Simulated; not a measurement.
# The first electron to leave Ts¹⁰⁺

Ts¹⁰⁺ stands in [Rn] 5f14 6d(3/2: 4, 5/2: 3). From which sub-shell is an electron easiest to take? Each removal is a run of its own. The parent's configuration is the lowest that an earlier search found at this level.

Method: Dirac Kohn-Sham, relativistic LDA (MacDonald-Vosko exchange, VWN5 correlation), spin-unpolarised, spherical densities, finite nucleus. Code: a radial shooting solver on a logarithmic mesh, Libxc functionals.

**1. The atom as given**

```
element            : tennessine (Z = 117)
charge             : +10
electrons          : 107
configuration      : [Rn] 5f14 6d(3/2: 4, 5/2: 3)
nuclear rms radius : 6.1289 fm
```

In the logs a row gives level, spin channel, occupation and eigenvalue; Etot, Ekin, Encl (electron-nucleus), Eh (Hartree) and Exc are energies, all in hartree; err is the last residual, it the number of iterations.

A shell typed twice in an input gives the lower j, then the higher j.

**2. The parent, Ts¹⁰⁺**

The parent was computed earlier with the same settings: E = -53291.050553 hartree. Its outer levels (eV):

```tsv
level	occupation	energy (eV)
5d5/2	6	-490.16
6s1/2	2	-339.65
6p1/2	2	-293.71
5f5/2	6	-282.59
5f7/2	8	-273.33
6p3/2	4	-223.14
6d3/2	4	-164.64
6d5/2	3	-156.82
```

**3. Remove 6d5/2: [Rn] 5f14 6d(3/2: 4, 5/2: 2)**

Input:

```text
Z 117
configuration [Rn] 5f14 6d4 6d2
relativity Dirac
functional lda_x_rel,vwn5
spin unpolarised
j_filling energy
nucleus finite rms 6.1289 fm
c 137.035999084
```

Standard output:

```text
1s1/2   1   2.0000       -7875.17621487
2s1/2   1   2.0000       -1641.89138791
2p1/2   1   2.0000       -1607.22650578
2p3/2   1   4.0000       -1102.92492677
3s1/2   1   2.0000        -449.79437040
3p1/2   1   2.0000        -431.57373053
3p3/2   1   4.0000        -308.40725627
3d3/2   1   4.0000        -278.76884751
3d5/2   1   6.0000        -258.83279040
4s1/2   1   2.0000        -136.00197842
4p1/2   1   2.0000        -126.72417336
4p3/2   1   4.0000         -91.04282605
4d3/2   1   4.0000         -76.40249581
4d5/2   1   6.0000         -70.90067212
4f5/2   1   6.0000         -51.64332903
4f7/2   1   8.0000         -49.99229138
5s1/2   1   2.0000         -41.50695371
5p1/2   1   2.0000         -37.19918933
5p3/2   1   4.0000         -26.56925055
5d3/2   1   4.0000         -20.23810814
5d5/2   1   6.0000         -18.77128682
5f5/2   1   6.0000         -11.13768342
5f7/2   1   8.0000         -10.79630497
6s1/2   1   2.0000         -13.21590839
6p1/2   1   2.0000         -11.52194102
6p3/2   1   4.0000          -8.89654185
6d3/2   1   4.0000          -6.71552132
6d5/2   1   2.0000          -6.41618553
Etot -53284.96222319005
Ekin 79821.42196254674
Encl -150572.59441659768
Eh 18019.395555894567
Exc -553.1853250336727
err 1.6121672078966243e-08
it 14
```

E − E(parent) = 165.67 eV.

**4. Remove 6d3/2: [Rn] 5f14 6d(3/2: 3, 5/2: 3)**

Input: that of step 3 with these lines changed.

```diff
@@ -1,3 +1,3 @@
 Z 117
-configuration [Rn] 5f14 6d4 6d2
+configuration [Rn] 5f14 6d3 6d3
 relativity Dirac
```

Standard output:

```text
1s1/2   1   2.0000       -7875.20750947
2s1/2   1   2.0000       -1641.92050897
2p1/2   1   2.0000       -1607.25660027
2p3/2   1   4.0000       -1102.95357841
3s1/2   1   2.0000        -449.81979428
3p1/2   1   2.0000        -431.59934354
3p3/2   1   4.0000        -308.43252041
3d3/2   1   4.0000        -278.79417643
3d5/2   1   6.0000        -258.85793091
4s1/2   1   2.0000        -136.02633419
4p1/2   1   2.0000        -126.74859898
4p3/2   1   4.0000         -91.06701109
4d3/2   1   4.0000         -76.42671554
4d5/2   1   6.0000         -70.92480445
4f5/2   1   6.0000         -51.66743535
4f7/2   1   8.0000         -50.01637081
5s1/2   1   2.0000         -41.53025762
5p1/2   1   2.0000         -37.22249719
5p3/2   1   4.0000         -26.59217418
5d3/2   1   4.0000         -20.26089556
5d5/2   1   6.0000         -18.79392323
5f5/2   1   6.0000         -11.15966401
5f7/2   1   8.0000         -10.81815105
6s1/2   1   2.0000         -13.23549679
6p1/2   1   2.0000         -11.54080641
6p3/2   1   4.0000          -8.91173332
6d3/2   1   3.0000          -6.72824759
6d5/2   1   3.0000          -6.42806534
Etot -53284.66246430829
Ekin 79820.52621179225
Encl -150568.97614568577
Eh 18016.927121734832
Exc -553.1396521496079
err 1.609908354272117e-08
it 14
```

E − E(parent) = 173.83 eV.

**5. Remove 6p3/2: [Hg] 5f14 6p(1/2: 2, 3/2: 3) 6d(3/2: 4, 5/2: 3)**

Input: that of step 4 with these lines changed.

```diff
@@ -1,3 +1,3 @@
 Z 117
-configuration [Rn] 5f14 6d3 6d3
+configuration [Hg] 5f14 6p2 6p3 6d4 6d3
 relativity Dirac
```

Standard output:

```text
1s1/2   1   2.0000       -7875.30481433
2s1/2   1   2.0000       -1641.99601547
2p1/2   1   2.0000       -1607.33844290
2p3/2   1   4.0000       -1103.02749506
3s1/2   1   2.0000        -449.89181890
3p1/2   1   2.0000        -431.67176039
3p3/2   1   4.0000        -308.50453267
3d3/2   1   4.0000        -278.86449652
3d5/2   1   6.0000        -258.92831593
4s1/2   1   2.0000        -136.09846834
4p1/2   1   2.0000        -126.82076794
4p3/2   1   4.0000         -91.13908174
4d3/2   1   4.0000         -76.49833082
4d5/2   1   6.0000         -70.99637217
4f5/2   1   6.0000         -51.73903200
4f7/2   1   8.0000         -50.08797402
5s1/2   1   2.0000         -41.60034080
5p1/2   1   2.0000         -37.29253324
5p3/2   1   4.0000         -26.66089216
5d3/2   1   4.0000         -20.32879136
5d5/2   1   6.0000         -18.86118674
5f5/2   1   6.0000         -11.22435234
5f7/2   1   8.0000         -10.88231093
6s1/2   1   2.0000         -13.29052991
6p1/2   1   2.0000         -11.59341816
6p3/2   1   3.0000          -8.95269171
6d3/2   1   4.0000          -6.76184546
6d5/2   1   3.0000          -6.45920572
Etot -53282.47529160931
Ekin 79818.17005033969
Encl -150557.44640778226
Eh 18009.806108775134
Exc -553.0050429418667
err 1.6460740299100857e-08
it 14
```

E − E(parent) = 233.34 eV.

**6. Remove 5f7/2: [Rn] 5f(5/2: 6, 7/2: 7) 6d(3/2: 4, 5/2: 3)**

Input: that of step 5 with these lines changed.

```diff
@@ -1,3 +1,3 @@
 Z 117
-configuration [Hg] 5f14 6p2 6p3 6d4 6d3
+configuration [Rn] 5f6 5f7 6d4 6d3
 relativity Dirac
```

Standard output:

```text
1s1/2   1   2.0000       -7875.58332314
2s1/2   1   2.0000       -1642.32169020
2p1/2   1   2.0000       -1607.64908636
2p3/2   1   4.0000       -1103.36029240
3s1/2   1   2.0000        -450.26887053
3p1/2   1   2.0000        -432.04457259
3p3/2   1   4.0000        -308.88334494
3d3/2   1   4.0000        -279.24151727
3d5/2   1   6.0000        -259.30773858
4s1/2   1   2.0000        -136.45968467
4p1/2   1   2.0000        -127.18260195
4p3/2   1   4.0000         -91.49177411
4d3/2   1   4.0000         -76.85306667
4d5/2   1   6.0000         -71.34914295
4f5/2   1   6.0000         -52.10158334
4f7/2   1   8.0000         -50.44930660
5s1/2   1   2.0000         -41.92108071
5p1/2   1   2.0000         -37.61137563
5p3/2   1   4.0000         -26.94814700
5d3/2   1   4.0000         -20.60577308
5d5/2   1   6.0000         -19.12755214
5f5/2   1   6.0000         -11.46602599
5f7/2   1   7.0000         -11.11820482
6s1/2   1   2.0000         -13.43983347
6p1/2   1   2.0000         -11.73015005
6p3/2   1   4.0000          -9.03980122
6d3/2   1   4.0000          -6.82587488
6d5/2   1   3.0000          -6.51654565
Etot -53280.471516274374
Ekin 79819.3115716741
Encl -150525.90923997178
Eh 17978.5144183594
Exc -552.3882663360923
err 1.6011903494120733e-08
it 14
```

E − E(parent) = 287.87 eV.

**7. Results**

```tsv
case	final configuration	Δ-SCF (eV)	−ε of the level emptied (eV)
remove 6d5/2	[Rn] 5f14 6d(3/2: 4, 5/2: 2)	165.67	156.82
remove 6d3/2	[Rn] 5f14 6d(3/2: 3, 5/2: 3)	173.83	164.64
remove 6p3/2	[Hg] 5f14 6p(1/2: 2, 3/2: 3) 6d(3/2: 4, 5/2: 3)	233.34	223.14
remove 5f7/2	[Rn] 5f(5/2: 6, 7/2: 7) 6d(3/2: 4, 5/2: 3)	287.87	273.33
```

In words: The 6d5/2 electron leaves first, at 165.67 eV; the next cheapest, 6d3/2, costs 173.83 eV. 6d5/2 is also the highest occupied level of the parent.

Timing: 5 timed runs behind this took 0.27 to 0.29 s of wall time each (median 0.28 s), on one thread (processor not recorded).
